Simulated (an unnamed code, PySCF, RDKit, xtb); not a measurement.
# Which structure has the formula [SnSiN2H7]+?, part 3 of 3

Task: start from the formula [SnSiN2H7]+ (charge +1), draw up candidate structures, narrow them down in stages, and characterise the one that lies lowest at 298.15 K.

xtb, the unnamed code and PySCF; isolated molecules. The steps go on from the part before.

### 12 c600a at CCSD(T)/def2-SVP

input.yaml reads:

```yaml
crystal:
  periodic: [false, false, false]
  atoms:
    - {symbol: "N", position_ang: [-1.595882, 2.613471, -1.595654]}
    - {symbol: "N", position_ang: [-0.160974, 0.229733, 2.483410]}
    - {symbol: Si, position_ang: [-1.031550, 1.877182, -0.187780]}
    - {symbol: Sn, position_ang: [-2.332160, 0.484818, 1.520519]}
    - {symbol: H, position_ang: [-1.007863, 2.789088, -2.405313]}
    - {symbol: H, position_ang: [-2.561408, 2.884342, -1.748260]}
    - {symbol: H, position_ang: [0.464178, 1.840493, -0.207611]}
    - {symbol: H, position_ang: [-1.275278, 0.120981, -0.151790]}
    - {symbol: H, position_ang: [0.617958, 0.408819, 1.842859]}
    - {symbol: H, position_ang: [-0.026237, 0.849662, 3.286986]}
    - {symbol: H, position_ang: [-0.039174, -0.726291, 2.828385]}
basis:
  gaussian:
    orbitals: def2-SVP
total_charge: 1
correlation:
  method: ccsd_t
  frozen_orbitals: {Sn: 4, "N": 1, Si: 5, H: 0}
```

Started as:

```console
dft run input.yaml --threads 2 --pin off --max-ram 4350MiB --events-out events.jsonl --progress --plain --runs-dir runs
```

Output, cut to the lines that bear on the results:

```text
Warning: RAYON_NUM_THREADS=2 ignored (pool sized by the plan → 2); use --threads N
Functional definition: HF
  name "HF"
[...]
1159 factors; integrals over basis functions are off by at most 1.3e-3 eV
[...]
mean field -16731.98085976 eV, -614.8889552521 hartree, gradient 5.1e-6 eV, S^2 0.000000; 0 other end points of the search recorded, 0 dependent functions left out
11 core orbitals not correlated: weight in the atoms' cores, before any rotation towards them, 1.000 or more for the frozen orbitals, at most 0.000 for the correlated occupied ones
reference -16731.98085976 eV, -614.8889552521 hartree; 17, 17 occupied and 79, 79 virtual orbitals, 1159 factors
second order -14.80529781 eV of doubles, -0.00000000 eV of singles
cycle   1  -15.68985270 eV  change   -8.8e-1 eV  update   1.0e-1
[...]
cycle  10  -16.25246774 eV  change    1.0e-5 eV  update   2.2e-5
perturbative correction -0.48986338 eV, -0.0180021472 hartree
Total energy: -16748.72319087 eV, -615.5042245723 hartree
```

It took 9 s on 2 threads of Intel Xeon 6975P-C (Granite Rapids), shared host.

For c605a the log finds that unrestricted Hartree-Fock orbitals lie lower, a sign to watch the closed-shell reference there.

### 13 The ranking

Energies in kcal/mol from c605a; G adds the thermal terms to the CCSD(T)/def2-SVP + MP2/def2-TZVPP - MP2/def2-SVP energy.

```tsv
label	SMILES	spin	PBE0-D3(BJ)/def2-SVP	HF/def2-SVP	MP2/def2-SVP	CCSD(T)/def2-SVP + MP2/def2-TZVPP - MP2/def2-SVP	G	share at equilibrium	T1
c605a	[NH2][SiH2][Sn][NH3] ‡	singlet	0.0	0.0	0.0	0.0	0.0	97.3 %	0.011
c600a	[NH2][SiH]1[H][Sn]1[NH3] ‡	singlet	5.6	10.4	6.6	3.5	2.1	2.7 %	0.013
c269a	N[Si](=[NH2+])[SnH3]	singlet	12.8	8.0	8.9	8.4	4.6	< 0.1 %	0.013
```

‡ marks the bonded skeleton alone, with all bonds drawn single: no Lewis structure was assigned that passes a check against the bond lengths.

Lowest found: c605a, `[NH2][SiH2][Sn][NH3]` ‡, a singlet of point group C1. Bond lengths: N1–Si3 1.777 Å, N2–Sn4 2.317 Å, Si3–Sn4 2.711 Å, N1–H5 1.020 Å, N1–H6 1.020 Å, Si3–H7 1.492 Å, Si3–H8 1.494 Å, N2–H9 1.024 Å, N2–H10 1.024 Å, N2–H11 1.059 Å. Some angles: N1–Si3–Sn4 103.4°, N2–Sn4–Si3 80.7°, N1–Si3–H7 112.9°, N1–Si3–H8 108.0°, Sn4–Si3–H7 113.3°, Sn4–Si3–H8 107.5°, Si3–N1–H5 115.0°, Si3–N1–H6 115.3°, Sn4–N2–H9 114.0°, Sn4–N2–H10 113.5°.

```xyz
11

N    -1.4278    1.3033   -0.5742
N    -0.4170   -0.2913    1.5250
Si   -0.7827    2.7143    0.2930
Sn    0.6372    1.6114    2.3224
H    -2.4317    1.3298   -0.7527
H    -0.9686    1.0873   -1.4592
H     0.0326    3.6093   -0.5784
H    -1.9328    3.4514    0.8972
H     0.2235   -1.0532    1.2854
H    -1.0940   -0.6890    2.1828
H    -0.9289    0.0273    0.6548
```

‡ marks the bonded skeleton alone, with all bonds drawn single: no Lewis structure was assigned that passes a check against the bond lengths.

### 14 Density, orbitals and dipole (PBE0/def2-TZVPD)

input.yaml reads:

```yaml
crystal:
  periodic: [false, false, false]
  atoms:
    - symbol: "N"
      position_ang: [-1.427784, 1.303269, -0.574198]
    - symbol: N
      position_ang: [-0.417010, -0.291260, 1.525031]
    - symbol: Si
      position_ang: [-0.782722, 2.714312, 0.292979]
    - symbol: Sn
      position_ang: [0.637243, 1.611353, 2.322381]
    - symbol: H
      position_ang: [-2.431742, 1.329794, -0.752703]
    - symbol: H
      position_ang: [-0.968631, 1.087251, -1.459153]
    - symbol: H
      position_ang: [0.032551, 3.609337, -0.578438]
    - symbol: H
      position_ang: [-1.932779, 3.451416, 0.897166]
    - symbol: H
      position_ang: [0.223541, -1.053234, 1.285383]
    - symbol: H
      position_ang: [-1.093998, -0.688994, 2.182812]
    - symbol: H
      position_ang: [-0.928927, 0.027314, 0.654828]
basis:
  gaussian: {orbitals: def2-TZVPD}
total_charge: 1
output: {forces: true, orbitals: {seedname: orbitals}}
hamiltonian: {xc: {name: PBE0}}
```

Started as:

```console
dft run input.yaml --threads 2 --pin off --max-ram 4350MiB --events-out events.jsonl --progress --plain --runs-dir runs
```

Output, cut to the lines that bear on the results:

```text
Warning: RAYON_NUM_THREADS=2 ignored (pool sized by the plan → 2); use --threads N
[... 2 set-up lines as earlier in the session ...]
[...]
1499 factors; their error is unknown
[...]
mean field -16792.99472846 eV, -617.1311735703 hartree, gradient 5.4e-5 eV, S^2 0.000000; 0 other end points of the search recorded, 0 dependent functions left out
[...]
reference -16792.99476869 eV, -617.1311750486 hartree; 28, 28 occupied and 208, 208 virtual orbitals, 1499 factors
[...]
Atom 6 at     0.032551     3.609337    -0.578438 Å, force    -0.076120    -0.081407     0.060700 eV/Å
Atom 7 at    -1.932779     3.451416     0.897166 Å, force     0.089626    -0.059373    -0.062863 eV/Å
Atom 8 at     0.223541    -1.053234     1.285383 Å, force    -0.140671     0.209125     0.077364 eV/Å
Atom 9 at    -1.093998    -0.688994     2.182812 Å, force     0.185067     0.115420    -0.143986 eV/Å
Atom 10 at    -0.928927     0.027314     0.654828 Å, force     0.160939    -0.090812     0.259833 eV/Å
Dipole moment:    -0.276992    -0.636335    -0.267348 e Å
```

Run time: 6.3 s. Hardware: 2 threads of Intel Xeon 6975P-C (Granite Rapids), shared host; peak memory 0.73 GiB.

### 15 Frequencies after a tight-binding relaxation (GFN2-xTB)

start.xyz reads:

```xyz
11
c605a
N     -1.427784     1.303269    -0.574198
N     -0.417010    -0.291260     1.525031
Si    -0.782722     2.714312     0.292979
Sn     0.637243     1.611353     2.322381
H     -2.431742     1.329794    -0.752703
H     -0.968631     1.087251    -1.459153
H      0.032551     3.609337    -0.578438
H     -1.932779     3.451416     0.897166
H      0.223541    -1.053234     1.285383
H     -1.093998    -0.688994     2.182812
H     -0.928927     0.027314     0.654828
```

Started as:

```console
xtb start.xyz --gfn 2 --ohess tight --chrg 1
```

Output, cut to the lines that bear on the results:

```text
[...]
         ::                     SUMMARY                     ::
         :::::::::::::::::::::::::::::::::::::::::::::::::::::
         :: total energy             -12.866494248888 Eh    ::
         :: gradient norm              0.000143330907 Eh/a0 ::
         :: HOMO-LUMO gap              1.540376057133 eV    ::
         ::.................................................::
         :: SCC energy               -12.983088128069 Eh    ::
         :: -> isotropic ES            0.099345613595 Eh    ::
         :: -> anisotropic ES         -0.009520199596 Eh    ::
         :: -> anisotropic XC          0.000810905687 Eh    ::
         :: -> dispersion             -0.006445578704 Eh    ::
         :: repulsion energy           0.116593879181 Eh    ::
         :: add. restraining           0.000000000000 Eh    ::
         :: total charge               1.000000000000 e     ::
         :::::::::::::::::::::::::::::::::::::::::::::::::::::
[...]
          | TOTAL ENERGY              -12.866494248885 Eh   |
          | TOTAL ENTHALPY            -12.780913418253 Eh   |
          | TOTAL FREE ENERGY         -12.823784895832 Eh   |
          | GRADIENT NORM               0.000143330618 Eh/α |
[...]
```

### 16 Electronic excitations (TD-B3LYP/def2-SVPD)

An in-house driver calls PySCF's response routines at TD-B3LYP/def2-SVPD; it has no typed input.

Output:

```text
coarse grid: 41984 points
cycle   1  E = -612.2508072618  dE = -1.773e+01  |g| = 3.458e+00  |ddm| = 1.453e+01
cycle   2  E = -532.9382521280  dE =  7.931e+01  |g| = 9.785e+00  |ddm| = 6.743e+01
cycle   3  E = -616.9635285150  dE = -8.403e+01  |g| = 9.131e-01  |ddm| = 6.861e+01
cycle   4  E = -615.1413256867  dE =  1.822e+00  |g| = 2.017e+00  |ddm| = 4.089e+00
cycle   5  E = -617.1972475801  dE = -2.056e+00  |g| = 3.999e-01  |ddm| = 2.571e+00
cycle   6  E = -617.2375007735  dE = -4.025e-02  |g| = 1.726e-01  |ddm| = 8.722e-01
cycle   7  E = -617.2466444724  dE = -9.144e-03  |g| = 8.590e-02  |ddm| = 3.309e-01
cycle   8  E = -617.2480544967  dE = -1.410e-03  |g| = 4.699e-02  |ddm| = 8.793e-02
cycle   9  E = -617.2485841700  dE = -5.297e-04  |g| = 2.464e-02  |ddm| = 8.079e-02
cycle  10  E = -617.2488097883  dE = -2.256e-04  |g| = 3.647e-03  |ddm| = 5.269e-02
cycle  11  E = -617.2488141753  dE = -4.387e-06  |g| = 8.254e-04  |ddm| = 9.085e-03
final grid: 85560 points
cycle  12  E = -617.2487890480  dE = -1.397e-07  |g| = 6.534e-04  |ddm| = 5.009e-03
cycle  13  E = -617.2487890454  dE =  2.645e-09  |g| = 6.695e-04  |ddm| = 2.019e-03
cycle  14  E = -617.2487891782  dE = -1.328e-07  |g| = 1.599e-04  |ddm| = 1.064e-03
cycle  15  E = -617.2487891842  dE = -6.006e-09  |g| = 1.515e-05  |ddm| = 1.659e-04
cycle  16  E = -617.2487891842  dE = -6.912e-11  |g| = 3.022e-06  |ddm| = 3.322e-05
converged SCF energy = -617.2487891842

Static polarisability (au): isotropic 86.174, principal 64.722 82.260 111.541

Singlet excitations
state   eV       nm        f      main configurations
  1   1.6219    764.4   0.00137   H->L 1.00
  2   3.5364    350.6   0.00224   H-1->L 1.00
  3   3.7326    332.2   0.01217   H->L+1 0.98
  4   4.8940    253.3   0.00703   H-2->L 0.96
  5   5.1096    242.6   0.01682   H-3->L 0.96
  6   5.5385    223.9   0.00476   H-1->L+1 0.97
  7   5.7476    215.7   0.03468   H->L+3 0.47, H->L+2 0.42, H->L+4 0.09
  8   6.0350    205.4   0.21099   H->L+4 0.43, H->L+3 0.42, H->L+2 0.12

Triplet excitations (Tamm-Dancoff, eV): 1.0092 3.1452 3.3614
```

The roots found:

```tsv
excited state	energy (eV)	strength
1	1.622	0.0014
2	3.536	0.0022
3	3.733	0.0122
4	4.894	0.0070
5	5.110	0.0168
6	5.538	0.0048
7	5.748	0.0347
8	6.035	0.2110
```

### 17 One electron fewer at the same geometry (PBE0/def2-TZVPD)

input.yaml reads:

```yaml
crystal:
  periodic: [false, false, false]
  atoms:
    - {symbol: N, position_ang: [-1.427784, 1.303269, -0.574198]}
    - {symbol: N, position_ang: [-0.417010, -0.291260, 1.525031]}
    - {symbol: Si, position_ang: [-0.782722, 2.714312, 0.292979]}
    - {symbol: Sn, position_ang: [0.637243, 1.611353, 2.322381]}
    - {symbol: H, position_ang: [-2.431742, 1.329794, -0.752703]}
    - {symbol: H, position_ang: [-0.968631, 1.087251, -1.459153]}
    - {symbol: H, position_ang: [0.032551, 3.609337, -0.578438]}
    - {symbol: H, position_ang: [-1.932779, 3.451416, 0.897166]}
    - {symbol: H, position_ang: [0.223541, -1.053234, 1.285383]}
    - {symbol: H, position_ang: [-1.093998, -0.688994, 2.182812]}
    - {symbol: H, position_ang: [-0.928927, 0.027314, 0.654828]}
basis:
  gaussian:
    orbitals: def2-TZVPD
magnetization:
  spin_polarized: true
  initial_magnetization: 1
hamiltonian:
  xc: pbe0
total_charge: 2
```

Started as:

```console
dft run input.yaml --threads 2 --pin off --max-ram 4350MiB --events-out events.jsonl --progress --plain --runs-dir runs
```

Output, cut to the lines that bear on the results:

```text
Warning: RAYON_NUM_THREADS=2 ignored (pool sized by the plan → 2); use --threads N
[... 2 set-up lines as earlier in the session ...]
[...]
1499 factors; their error is unknown
[...]
mean field -16780.47878312 eV, -616.6712210628 hartree, gradient 4.9e-5 eV, S^2 0.756921; 0 other end points of the search recorded, 0 dependent functions left out
reference -16780.47882354 eV, -616.6712225479 hartree; 28, 27 occupied and 208, 209 virtual orbitals, 1499 factors
Total energy: -16780.47882354 eV, -616.6712225479 hartree
```

Run time: 8.1 s. Hardware: 2 threads of Intel Xeon 6975P-C (Granite Rapids), shared host; peak memory 0.87 GiB.

Difference from the parent: 12.52 eV.

### 18 One electron more at the same geometry (PBE0/def2-TZVPD)

Changes to input.yaml since step 17:

```diff
@@ -3,4 +3,4 @@
   atoms:
-    - {symbol: N, position_ang: [-1.427784, 1.303269, -0.574198]}
-    - {symbol: N, position_ang: [-0.417010, -0.291260, 1.525031]}
+    - {symbol: "N", position_ang: [-1.427784, 1.303269, -0.574198]}
+    - {symbol: "N", position_ang: [-0.417010, -0.291260, 1.525031]}
     - {symbol: Si, position_ang: [-0.782722, 2.714312, 0.292979]}
@@ -17,2 +17,6 @@
     orbitals: def2-TZVPD
+hamiltonian:
+  xc: {name: PBE0}
+scf:
+  lower_state_search: "off"
 magnetization:
@@ -20,4 +24 @@
   initial_magnetization: 1
-hamiltonian:
-  xc: pbe0
-total_charge: 2
```

Started as:

```console
dft run input.yaml --threads 2 --pin off --max-ram 4350MiB --events-out events.jsonl --progress --plain --runs-dir runs
```

Output, cut to the lines that bear on the results:

```text
Warning: RAYON_NUM_THREADS=2 ignored (pool sized by the plan → 2); use --threads N
[... 2 set-up lines as earlier in the session ...]
[...]
1499 factors; their error is unknown
[...]
mean field -16798.82790151 eV, -617.3455387261 hartree, gradient 8.6e-6 eV, S^2 0.754897; 0 other end points of the search recorded, 0 dependent functions left out
reference -16798.82794598 eV, -617.3455403600 hartree; 29, 28 occupied and 207, 208 virtual orbitals, 1499 factors
Total energy: -16798.82794598 eV, -617.3455403600 hartree
Checks for a lower state left out: stability, starts, cluster_reference, orbital_swaps, neighbouring_geometries, increment
```

Wall time 5.4 s (2 threads of Intel Xeon 6975P-C (Granite Rapids), shared host); peak memory 0.81 GiB.

Parent less the species with the added electron: 5.83 eV.

### 19 The triplet at the same geometry (PBE0/def2-TZVPD)

Changes to input.yaml since step 18:

```diff
@@ -3,3 +3,3 @@
   atoms:
-    - {symbol: "N", position_ang: [-1.427784, 1.303269, -0.574198]}
+    - {symbol: N, position_ang: [-1.427784, 1.303269, -0.574198]}
     - {symbol: "N", position_ang: [-0.417010, -0.291260, 1.525031]}
@@ -15,10 +15,5 @@
 basis:
-  gaussian:
-    orbitals: def2-TZVPD
-hamiltonian:
-  xc: {name: PBE0}
-scf:
-  lower_state_search: "off"
-magnetization:
-  spin_polarized: true
-  initial_magnetization: 1
+  gaussian: {orbitals: def2-TZVPD}
+magnetization: {spin_polarized: true, initial_magnetization: 2}
+hamiltonian: {xc: pbe0}
+total_charge: 1
```

Started as:

```console
dft run input.yaml --threads 2 --pin off --max-ram 4350MiB --events-out events.jsonl --progress --plain --runs-dir runs
```

Output, cut to the lines that bear on the results:

```text
Warning: RAYON_NUM_THREADS=2 ignored (pool sized by the plan → 2); use --threads N
[... 2 set-up lines as earlier in the session ...]
[...]
1499 factors; their error is unknown
[...]
mean field -16791.89437190 eV, -617.0907362126 hartree, gradient 6.8e-5 eV, S^2 2.006884; 0 other end points of the search recorded, 0 dependent functions left out
reference -16791.89441662 eV, -617.0907378560 hartree; 29, 27 occupied and 207, 209 virtual orbitals, 1499 factors
Total energy: -16791.89441662 eV, -617.0907378560 hartree
```

It took 8.4 s on 2 threads of Intel Xeon 6975P-C (Granite Rapids), shared host; peak memory 0.88 GiB.

It lies 1.10 eV above the singlet.

### 20 Summary of results

This closing draws on all 3 parts.

```
                                                       quantity                                                                                 value
                                         lowest structure found                                                   [NH2][SiH2][Sn][NH3] ‡, singlet, C1
                                                  next finalist                         [NH2][SiH]1[H][Sn]1[NH3] ‡, singlet, 2.1 kcal/mol higher in G
                      share at equilibrium, among the finalists                                                                                97.3 %
                                                         funnel  100 starts, 88 minima at GFN2-xTB, 17 screening runs, 3 rescued, 4 relaxed, 3 ranked
harmonic wavenumbers, lowest and highest (PBE0-D3(BJ)/def2-SVP)                                                                      36 and 3631 cm⁻¹
                            rotational constants, same geometry                                                         0.1493, 0.05497, 0.04143 cm⁻¹
                                  HOMO energy (PBE0/def2-TZVPD)                                                                             -10.61 eV
                                  LUMO energy (PBE0/def2-TZVPD)                                                                              -7.59 eV
                                HOMO–LUMO gap (PBE0/def2-TZVPD)                                                                               3.03 eV
                         lowest excitation (TD-B3LYP/def2-SVPD)                                                                   1.62 eV (f = 0.001)
                   strongest of the states computed, same level                                                                   6.04 eV (f = 0.211)
            lowest triplet excitation, same level, Tamm-Dancoff                                                                               1.01 eV
                                     vertical ionisation energy                                                                              12.52 eV
                 vertical recombination energy (electron added)                                                                               5.83 eV
                                  vertical triplet less singlet                                                                              +1.10 eV
```

What this shows: The search ends on `[NH2][SiH2][Sn][NH3]` ‡. The margin, 2.1 kcal/mol, is modest. PBE0-D3(BJ)/def2-SVP, HF/def2-SVP and MP2/def2-SVP already put its bonding pattern lowest among the structures in one piece. Spin-orbit coupling, which matters for elements this heavy, is left out. A loose complex, c270, lay -5.3 kcal/mol from the best structure in one piece at the screening level; it was neither relaxed nor ranked, and may be the true minimum. The search is not exhaustive (a finite list of starts, one conformer a finalist), so a lower isomer can't be ruled out. Patterns outside the rules of the enumeration were met only by chance.

‡ marks the bonded skeleton alone, with all bonds drawn single: no Lewis structure was assigned that passes a check against the bond lengths.
